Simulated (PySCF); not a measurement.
# C₃H₇FOSi: core binding energies at several levels of theory, part 3 of 4

PySCF 2.14.0. Atoms count from 0. The steps go on from the part before.

### 7 X-ray photoelectron lines: HF, X2C

Job settings and geometry (Å):

```
{"job": {"kind": "xps", "xc": "HF"}, "charge": 0, "multiplicity": 1}
O     -0.707533     1.753739     0.754025
C     -1.487696     0.886147     0.469765
C     -1.064253    -0.536286     0.174955
F     -2.123904    -1.173508    -0.430588
C      0.187630    -0.628319    -0.666271
Si     1.735132     0.247717     0.017620
H     -2.592349     1.061094     0.422255
H     -0.900448    -1.022233     1.157901
H     -0.026218    -0.231529    -1.673345
H      0.439172    -1.693075    -0.793670
H      1.846964     1.664070    -0.423950
H      2.913959    -0.497796    -0.527806
H      1.779323     0.149371     1.507033
```

Method: delta-SCF UKS HF, pcX-2 on the ionised atom, pcseg-1 elsewhere, spin-free X2C.

The log of the run:

```text
ground state, core basis on atom 0 (O), 154 functions
  cycle   1  E = -581.37439173  |g| = 8.91e-01
  cycle   2  E = -581.47782828  |g| = 7.07e-01
  cycle   3  E = -581.56568270  |g| = 8.21e-02
  cycle   4  E = -581.56816188  |g| = 3.41e-02
  cycle   5  E = -581.56852333  |g| = 1.03e-02
  cycle   6  E = -581.56858335  |g| = 5.35e-03
  cycle   7  E = -581.56860064  |g| = 1.76e-03
  cycle   8  E = -581.56860258  |g| = 4.76e-04
  E(ground) = -581.56860258 Eh
hole in O 1s of atom 0
  cycle   1  E = -560.96811444  |g| = 2.20e+00
  cycle   2  E = -561.47844889  |g| = 1.20e+00
  cycle   3  E = -561.78783567  |g| = 1.17e-01
  cycle   4  E = -561.79289451  |g| = 3.04e-02
  cycle   5  E = -561.79356517  |g| = 1.48e-02
  cycle   6  E = -561.79385929  |g| = 5.22e-03
  cycle   7  E = -561.79389476  |g| = 2.80e-03
  cycle   8  E = -561.79390505  |g| = 1.36e-03
  cycle   9  E = -561.79390869  |g| = 3.88e-04
  E(ion) = -561.79390869 Eh   <S^2> = 0.7731   hole on atom = 1.000   binding energy = 538.097 eV
ground state, core basis on atom 1 (C), 154 functions
  cycle   1  E = -581.54669787  |g| = 4.75e-02
  cycle   2  E = -581.54691101  |g| = 3.11e-02
  cycle   3  E = -581.54707779  |g| = 4.64e-03
  cycle   4  E = -581.54708288  |g| = 5.30e-04
  cycle   5  E = -581.54708305  |g| = 1.84e-04
  E(ground) = -581.54708305 Eh
hole in C 1s of atom 1
  cycle   1  E = -570.18619509  |g| = 1.48e+00
  cycle   2  E = -570.45454274  |g| = 9.08e-01
  cycle   3  E = -570.69647779  |g| = 2.40e-01
  cycle   4  E = -570.71751948  |g| = 7.08e-02
  cycle   5  E = -570.72053787  |g| = 3.08e-02
  cycle   6  E = -570.72297845  |g| = 2.98e-02
  cycle   7  E = -570.72404675  |g| = 3.03e-02
  cycle   8  E = -570.71924854  |g| = 2.53e-02
  cycle   9  E = -570.71314166  |g| = 1.40e-02
  cycle  10  E = -570.71269219  |g| = 7.77e-03
[... 30 cycles left out ...]
  cycle  41  E = -570.71357710  |g| = 8.51e-03
  cycle  42  E = -570.71267259  |g| = 5.47e-03
  cycle  43  E = -570.71272405  |g| = 5.58e-03
  cycle  44  E = -570.71154921  |g| = 7.07e-03
  cycle  45  E = -570.71362077  |g| = 8.62e-03
  cycle  46  E = -570.71346312  |g| = 7.99e-03
  cycle  47  E = -570.71386581  |g| = 9.59e-03
  cycle  48  E = -570.71360702  |g| = 8.56e-03
  cycle  49  E = -570.71373425  |g| = 9.04e-03
  cycle  50  E = -570.71364085  |g| = 8.67e-03
hole again with damping 0.5
  cycle   1  E = -570.18619509  |g| = 1.48e+00
  cycle   2  E = -570.45454274  |g| = 9.08e-01
  cycle   3  E = -570.71230831  |g| = 1.11e-01
  cycle   4  E = -570.71713055  |g| = 5.40e-02
  cycle   5  E = -570.71875459  |g| = 3.87e-02
  cycle   6  E = -570.72099213  |g| = 3.02e-02
  cycle   7  E = -570.72329272  |g| = 3.00e-02
  cycle   8  E = -570.72460382  |g| = 3.06e-02
  cycle   9  E = -570.71679510  |g| = 2.22e-02
  cycle  10  E = -570.71328899  |g| = 1.38e-02
[... 60 cycles left out ...]
  cycle  71  E = -570.71254539  |g| = 5.08e-03
  cycle  72  E = -570.71262207  |g| = 5.22e-03
  cycle  73  E = -570.71286559  |g| = 5.84e-03
  cycle  74  E = -570.71247733  |g| = 4.98e-03
  cycle  75  E = -570.71221823  |g| = 4.99e-03
  cycle  76  E = -570.71191723  |g| = 5.62e-03
  cycle  77  E = -570.71186506  |g| = 5.89e-03
  cycle  78  E = -570.71147709  |g| = 7.36e-03
  cycle  79  E = -570.71161727  |g| = 6.71e-03
  cycle  80  E = -570.71178845  |g| = 6.01e-03
hole again, all orbitals by overlap
  cycle   1  E = -570.18619509  |g| = 1.48e+00
  cycle   2  E = -570.45454274  |g| = 9.08e-01
  cycle   3  E = -570.71230831  |g| = 1.11e-01
  cycle   4  E = -570.71713055  |g| = 5.40e-02
  cycle   5  E = -570.71875459  |g| = 3.87e-02
  cycle   6  E = -570.72099213  |g| = 3.02e-02
  cycle   7  E = -570.72329272  |g| = 3.00e-02
  cycle   8  E = -570.72460382  |g| = 3.06e-02
  cycle   9  E = -570.71679510  |g| = 2.22e-02
  cycle  10  E = -570.71328899  |g| = 1.38e-02
[... 60 cycles left out ...]
  cycle  71  E = -570.71254539  |g| = 5.08e-03
  cycle  72  E = -570.71262207  |g| = 5.22e-03
  cycle  73  E = -570.71286559  |g| = 5.84e-03
  cycle  74  E = -570.71247733  |g| = 4.98e-03
  cycle  75  E = -570.71221823  |g| = 4.99e-03
  cycle  76  E = -570.71191723  |g| = 5.62e-03
  cycle  77  E = -570.71186506  |g| = 5.89e-03
  cycle  78  E = -570.71147709  |g| = 7.36e-03
  cycle  79  E = -570.71161727  |g| = 6.71e-03
  cycle  80  E = -570.71178845  |g| = 6.01e-03
  E(ion) = -570.71178845 Eh   <S^2> = 0.9263   hole on atom = 1.000   binding energy = 294.843 eV
ground state, core basis on atom 2 (C), 154 functions
  cycle   1  E = -581.54795195  |g| = 3.49e-02
  cycle   2  E = -581.54812498  |g| = 7.52e-03
  cycle   3  E = -581.54813653  |g| = 3.76e-03
  cycle   4  E = -581.54813949  |g| = 8.06e-04
  cycle   5  E = -581.54813969  |g| = 3.34e-04
  E(ground) = -581.54813969 Eh
hole in C 1s of atom 2
  cycle   1  E = -570.19874355  |g| = 1.49e+00
  cycle   2  E = -570.49853216  |g| = 8.72e-01
  cycle   3  E = -570.73637317  |g| = 1.76e-01
  cycle   4  E = -570.74710289  |g| = 6.03e-02
  cycle   5  E = -570.74868146  |g| = 2.05e-02
  cycle   6  E = -570.74922562  |g| = 1.40e-02
  cycle   7  E = -570.74957882  |g| = 8.74e-03
  cycle   8  E = -570.74980412  |g| = 3.64e-03
  cycle   9  E = -570.74984176  |g| = 1.98e-03
  cycle  10  E = -570.74985226  |g| = 1.30e-03
  cycle  11  E = -570.74985882  |g| = 9.12e-04
  cycle  12  E = -570.74986204  |g| = 8.33e-04
  cycle  13  E = -570.74986496  |g| = 8.06e-04
  cycle  14  E = -570.74987023  |g| = 7.71e-04
  cycle  15  E = -570.74989047  |g| = 6.32e-04
  cycle  16  E = -570.74991098  |g| = 4.68e-04
  cycle  17  E = -570.74991802  |g| = 2.67e-04
  E(ion) = -570.74991802 Eh   <S^2> = 0.8094   hole on atom = 1.000   binding energy = 293.835 eV
ground state, core basis on atom 3 (F), 154 functions
  cycle   1  E = -581.59432273  |g| = 4.02e-02
  cycle   2  E = -581.59443368  |g| = 1.06e-02
  cycle   3  E = -581.59444912  |g| = 5.39e-03
  cycle   4  E = -581.59445366  |g| = 7.42e-04
  cycle   5  E = -581.59445392  |g| = 3.37e-04
  E(ground) = -581.59445392 Eh
hole in F 1s of atom 3
  cycle   1  E = -555.26824603  |g| = 2.56e+00
  cycle   2  E = -555.93395016  |g| = 1.18e+00
  cycle   3  E = -556.16198032  |g| = 8.95e-02
  cycle   4  E = -556.16407608  |g| = 2.96e-02
  cycle   5  E = -556.16441798  |g| = 1.41e-02
  cycle   6  E = -556.16453755  |g| = 4.60e-03
  cycle   7  E = -556.16455268  |g| = 1.41e-03
  cycle   8  E = -556.16455449  |g| = 4.94e-04
  E(ion) = -556.16455449 Eh   <S^2> = 0.7615   hole on atom = 1.000   binding energy = 691.983 eV
ground state, core basis on atom 4 (C), 154 functions
  cycle   1  E = -581.54214756  |g| = 5.62e-02
  cycle   2  E = -581.54247509  |g| = 3.22e-02
  cycle   3  E = -581.54263294  |g| = 3.23e-03
  cycle   4  E = -581.54263567  |g| = 5.54e-04
  cycle   5  E = -581.54263579  |g| = 2.80e-04
  E(ground) = -581.54263579 Eh
hole in C 1s of atom 4
  cycle   1  E = -570.29825631  |g| = 1.50e+00
  cycle   2  E = -570.64961946  |g| = 7.88e-01
  cycle   3  E = -570.85518001  |g| = 1.08e-01
  cycle   4  E = -570.86001168  |g| = 2.58e-02
  cycle   5  E = -570.86050584  |g| = 1.57e-02
  cycle   6  E = -570.86088694  |g| = 8.38e-03
  cycle   7  E = -570.86105502  |g| = 3.11e-03
  cycle   8  E = -570.86107156  |g| = 1.37e-03
  cycle   9  E = -570.86107413  |g| = 6.45e-04
  cycle  10  E = -570.86107486  |g| = 4.48e-04
  E(ion) = -570.86107486 Eh   <S^2> = 0.7845   hole on atom = 1.000   binding energy = 290.660 eV
ground state, core basis on atom 5 (Si), 165 functions
  cycle   1  E = -581.60662071  |g| = 7.29e-02
  cycle   2  E = -581.60682412  |g| = 8.82e-03
  cycle   3  E = -581.60683875  |g| = 3.67e-03
  cycle   4  E = -581.60684211  |g| = 8.90e-04
  cycle   5  E = -581.60684240  |g| = 3.24e-04
  E(ground) = -581.60684240 Eh
hole in Si 1s of atom 5
  cycle   1  E = -512.66518783  |g| = 4.32e+00
  cycle   2  E = -513.61740590  |g| = 1.00e+00
  cycle   3  E = -513.71130882  |g| = 7.91e-02
  cycle   4  E = -513.71293424  |g| = 1.93e-02
  cycle   5  E = -513.71310427  |g| = 7.16e-03
  cycle   6  E = -513.71314537  |g| = 3.47e-03
  cycle   7  E = -513.71316216  |g| = 1.93e-03
  cycle   8  E = -513.71317099  |g| = 1.02e-03
  cycle   9  E = -513.71317396  |g| = 4.21e-04
  E(ion) = -513.71317396 Eh   <S^2> = 0.7549   hole on atom = 1.000   binding energy = 1847.481 eV
hole in Si 2p of atom 5
  cycle   1  E = -577.37742389  |g| = 1.20e+00
  cycle   2  E = -577.66736430  |g| = 3.89e-01
  cycle   3  E = -577.69341228  |g| = 3.07e-02
  cycle   4  E = -577.69393610  |g| = 1.47e-02
  cycle   5  E = -577.69408413  |g| = 7.03e-03
  cycle   6  E = -577.69415352  |g| = 3.94e-03
  cycle   7  E = -577.69418643  |g| = 1.97e-03
  cycle   8  E = -577.69419570  |g| = 8.69e-04
  cycle   9  E = -577.69419736  |g| = 3.22e-04
  E(ion) = -577.69419736 Eh   <S^2> = 0.7608   hole on atom = 1.002   binding energy = 106.468 eV
  2p3/2 = 106.276 eV   2p1/2 = 106.870 eV
```

Wall time 93 s (1 thread of Arm Neoverse V1, shared host); peak memory 0.56 GiB.

**What went wrong.** The run did not converge. Numbers from the part that failed are no properties of the molecule.

### 8 Core holes by ΔSCF: SCAN, X2C

Same as in step 7 but for these lines:

```diff
@@ -1,2 +1,2 @@
-{"job": {"kind": "xps", "xc": "HF"}, "charge": 0, "multiplicity": 1}
+{"job": {"kind": "xps", "basis": "pcX-1"}, "charge": 0, "multiplicity": 1}
 O     -0.707533     1.753739     0.754025
```

Method: delta-SCF UKS SCAN, pcX-1 on the ionised atom, pcseg-1 elsewhere, spin-free X2C.

The log of the run:

```text
ground state, core basis on atom 0 (O), 133 functions
  cycle   1  E = -583.46989269  |g| = 8.87e-01
  cycle   2  E = -582.74395605  |g| = 2.08e+00
  cycle   3  E = -583.59676331  |g| = 2.91e-01
  cycle   4  E = -583.61292379  |g| = 1.04e-01
  cycle   5  E = -583.61491448  |g| = 2.78e-02
  cycle   6  E = -583.61501444  |g| = 1.39e-02
  cycle   7  E = -583.61505623  |g| = 3.76e-03
  cycle   8  E = -583.61505616  |g| = 9.56e-04
  cycle   9  E = -583.61505705  |g| = 1.13e-04
  E(ground) = -583.65032925 Eh
hole in O 1s of atom 0
  cycle   1  E = -562.99144785  |g| = 2.21e+00
  cycle   2  E = -561.41554299  |g| = 2.37e+00
  cycle   3  E = -563.46346104  |g| = 7.55e-01
  cycle   4  E = -563.75184427  |g| = 4.01e-01
  cycle   5  E = -563.79873401  |g| = 1.65e-01
  cycle   6  E = -563.80731109  |g| = 6.15e-02
  cycle   7  E = -563.80878055  |g| = 1.37e-02
  cycle   8  E = -563.80886789  |g| = 6.47e-03
  cycle   9  E = -563.80888814  |g| = 1.82e-03
  cycle  10  E = -563.80889012  |g| = 4.85e-04
  E(ion) = -563.84651157 Eh   <S^2> = 0.7659   hole on atom = 1.000   binding energy = 538.889 eV
ground state, core basis on atom 1 (C), 133 functions
  cycle   1  E = -583.61175816  |g| = 3.40e-02
  cycle   2  E = -583.61132471  |g| = 5.57e-02
  cycle   3  E = -583.61190780  |g| = 1.82e-02
  cycle   4  E = -583.61197059  |g| = 4.13e-03
  cycle   5  E = -583.61197323  |g| = 9.40e-04
  cycle   6  E = -583.61197496  |g| = 1.86e-04
  E(ground) = -583.64959649 Eh
hole in C 1s of atom 1
  cycle   1  E = -572.25804503  |g| = 1.49e+00
  cycle   2  E = -569.99314646  |g| = 2.28e+00
  cycle   3  E = -572.53029145  |g| = 6.86e-01
  cycle   4  E = -572.63604253  |g| = 6.40e-01
  cycle   5  E = -572.77718260  |g| = 2.47e-01
  cycle   6  E = -572.80255132  |g| = 7.72e-02
  cycle   7  E = -572.80538034  |g| = 2.45e-02
  cycle   8  E = -572.80561256  |g| = 1.74e-02
  cycle   9  E = -572.80583696  |g| = 9.26e-03
  cycle  10  E = -572.80596644  |g| = 6.03e-03
  cycle  11  E = -572.80608128  |g| = 5.75e-03
  cycle  12  E = -572.80615000  |g| = 1.93e-03
  cycle  13  E = -572.80615737  |g| = 1.20e-03
  cycle  14  E = -572.80615791  |g| = 9.69e-04
  cycle  15  E = -572.80615924  |g| = 3.04e-04
  E(ion) = -572.84237440 Eh   <S^2> = 0.8906   hole on atom = 1.000   binding energy = 294.079 eV
ground state, core basis on atom 2 (C), 133 functions
  cycle   1  E = -583.61275759  |g| = 5.22e-02
  cycle   2  E = -583.61166913  |g| = 8.87e-02
  cycle   3  E = -583.61319861  |g| = 2.47e-02
  cycle   4  E = -583.61331869  |g| = 5.15e-03
  cycle   5  E = -583.61332290  |g| = 2.33e-03
  cycle   6  E = -583.61332470  |g| = 4.08e-04
  E(ground) = -583.65032194 Eh
hole in C 1s of atom 2
  cycle   1  E = -572.26578519  |g| = 1.51e+00
  cycle   2  E = -568.42858076  |g| = 2.90e+00
  cycle   3  E = -572.39858089  |g| = 9.73e-01
  cycle   4  E = -572.69082696  |g| = 5.87e-01
  cycle   5  E = -572.80934093  |g| = 1.84e-01
  cycle   6  E = -572.81506255  |g| = 1.48e-01
  cycle   7  E = -572.82306835  |g| = 1.48e-02
  cycle   8  E = -572.82317216  |g| = 5.60e-03
  cycle   9  E = -572.82319254  |g| = 2.89e-03
  cycle  10  E = -572.82319815  |g| = 1.27e-03
  cycle  11  E = -572.82319944  |g| = 4.51e-04
  E(ion) = -572.86085181 Eh   <S^2> = 0.7724   hole on atom = 1.000   binding energy = 293.596 eV
ground state, core basis on atom 3 (F), 133 functions
  cycle   1  E = -583.60920385  |g| = 4.29e-02
  cycle   2  E = -583.60903006  |g| = 4.11e-02
  cycle   3  E = -583.60939560  |g| = 1.48e-02
  cycle   4  E = -583.60942000  |g| = 1.06e-02
  cycle   5  E = -583.60944111  |g| = 2.07e-03
  cycle   6  E = -583.60944087  |g| = 3.92e-04
  E(ground) = -583.64889127 Eh
hole in F 1s of atom 3
  cycle   1  E = -557.26315599  |g| = 2.57e+00
  cycle   2  E = -556.04067991  |g| = 2.53e+00
  cycle   3  E = -557.43461098  |g| = 1.20e+00
  cycle   4  E = -557.97752609  |g| = 6.48e-01
  cycle   5  E = -558.10473161  |g| = 2.93e-01
  cycle   6  E = -558.13940987  |g| = 6.36e-02
  cycle   7  E = -558.14120395  |g| = 7.58e-03
  cycle   8  E = -558.14122585  |g| = 3.90e-03
  cycle   9  E = -558.14123323  |g| = 9.77e-04
  cycle  10  E = -558.14123396  |g| = 3.24e-04
  E(ion) = -558.18635419 Eh   <S^2> = 0.7568   hole on atom = 1.000   binding energy = 692.871 eV
ground state, core basis on atom 4 (C), 133 functions
  cycle   1  E = -583.61232635  |g| = 4.40e-02
  cycle   2  E = -583.61192953  |g| = 6.15e-02
  cycle   3  E = -583.61266390  |g| = 5.00e-03
  cycle   4  E = -583.61266562  |g| = 4.06e-03
  cycle   5  E = -583.61266870  |g| = 9.47e-04
  cycle   6  E = -583.61266657  |g| = 4.41e-04
  E(ground) = -583.65036944 Eh
hole in C 1s of atom 4
  cycle   1  E = -572.35457888  |g| = 1.51e+00
  cycle   2  E = -571.59159475  |g| = 1.87e+00
  cycle   3  E = -572.85861480  |g| = 4.11e-01
  cycle   4  E = -572.88387549  |g| = 3.37e-01
  cycle   5  E = -572.92107363  |g| = 9.93e-02
  cycle   6  E = -572.92396821  |g| = 5.53e-02
  cycle   7  E = -572.92510038  |g| = 5.89e-03
  cycle   8  E = -572.92512078  |g| = 2.54e-03
  cycle   9  E = -572.92512536  |g| = 9.36e-04
  cycle  10  E = -572.92512548  |g| = 4.11e-04
  E(ion) = -572.96173041 Eh   <S^2> = 0.7678   hole on atom = 1.000   binding energy = 290.853 eV
ground state, core basis on atom 5 (Si), 145 functions
  cycle   1  E = -583.70946206  |g| = 1.84e-01
  cycle   2  E = -583.70923876  |g| = 5.38e-02
  cycle   3  E = -583.70906590  |g| = 5.47e-02
  cycle   4  E = -583.70984788  |g| = 9.83e-03
  cycle   5  E = -583.70985718  |g| = 6.02e-03
  cycle   6  E = -583.70986525  |g| = 1.00e-03
  cycle   7  E = -583.70986577  |g| = 1.19e-04
  E(ground) = -583.70537594 Eh
hole in Si 1s of atom 5
  cycle   1  E = -514.78434922  |g| = 4.35e+00
  cycle   2  E = -515.00031179  |g| = 2.05e+00
  cycle   3  E = -515.58880566  |g| = 6.61e-01
  cycle   4  E = -515.80650005  |g| = 2.75e-01
  cycle   5  E = -515.83189072  |g| = 1.31e-01
  cycle   6  E = -515.83721966  |g| = 4.87e-02
  cycle   7  E = -515.83784996  |g| = 3.13e-02
  cycle   8  E = -515.83822036  |g| = 6.97e-03
  cycle   9  E = -515.83824005  |g| = 2.24e-03
  cycle  10  E = -515.83824287  |g| = 5.36e-04
  cycle  11  E = -515.83824279  |g| = 1.39e-04
  E(ion) = -515.84249880 Eh   <S^2> = 0.7522   hole on atom = 1.000   binding energy = 1846.643 eV
hole in Si 2p of atom 5
  cycle   1  E = -579.44109784  |g| = 1.23e+00
  cycle   2  E = -579.37786788  |g| = 1.02e+00
  cycle   3  E = -579.73198111  |g| = 2.27e-01
  cycle   4  E = -579.75613761  |g| = 1.03e-01
  cycle   5  E = -579.75875223  |g| = 4.92e-02
  cycle   6  E = -579.75958225  |g| = 2.19e-02
  cycle   7  E = -579.75977198  |g| = 6.45e-03
  cycle   8  E = -579.75978647  |g| = 2.30e-03
  cycle   9  E = -579.75978842  |g| = 4.86e-04
  E(ion) = -579.76669465 Eh   <S^2> = 0.7520   hole on atom = 1.002   binding energy = 107.177 eV
  2p3/2 = 106.979 eV   2p1/2 = 107.600 eV
```

Run time: 44 s. Hardware: 1 thread of Arm Neoverse V1, shared host; peak memory 0.56 GiB.

The holes in one table. −ε is the ground-state orbital energy:

```csv
hole,stands for,environment,ΔSCF (eV; 2p as the shell's mean),−ε (eV),⟨S²⟩
O1s on O0,O0,aldehyde oxygen,538.89,517.2,0.766
C1s on C1,C1,aldehyde carbonyl carbon,294.08 (doubtful),276.6,0.891
C1s on C2,C2,"sp3 CH bonded to F, α to a carbonyl",293.60,276.4,0.772
F1s on F3,F3,fluorine on an sp3 carbon,692.87,666.4,0.757
C1s on C4,C4,sp3 CH2 bonded to Si,290.85,274.0,0.768
Si1s on Si5,Si5,"silicon bonded to C, 3 H",1846.64,1793.4,0.752
Si2p on Si5,Si5,"silicon bonded to C, 3 H",107.19,96.2,0.752
```

Doubtful: the ion did not converge, its hole moved, or its ⟨S²⟩ is well above 0.75.

With the spin-orbit splitting: Si5 2p3/2 106.98, 2p1/2 107.60 eV. The table gives each 2p level as the mean over the whole 2p shell (two parts 2p3/2, one part 2p1/2), which differs a little from the single hole in the log.

(Continued in part 4 of 4.)
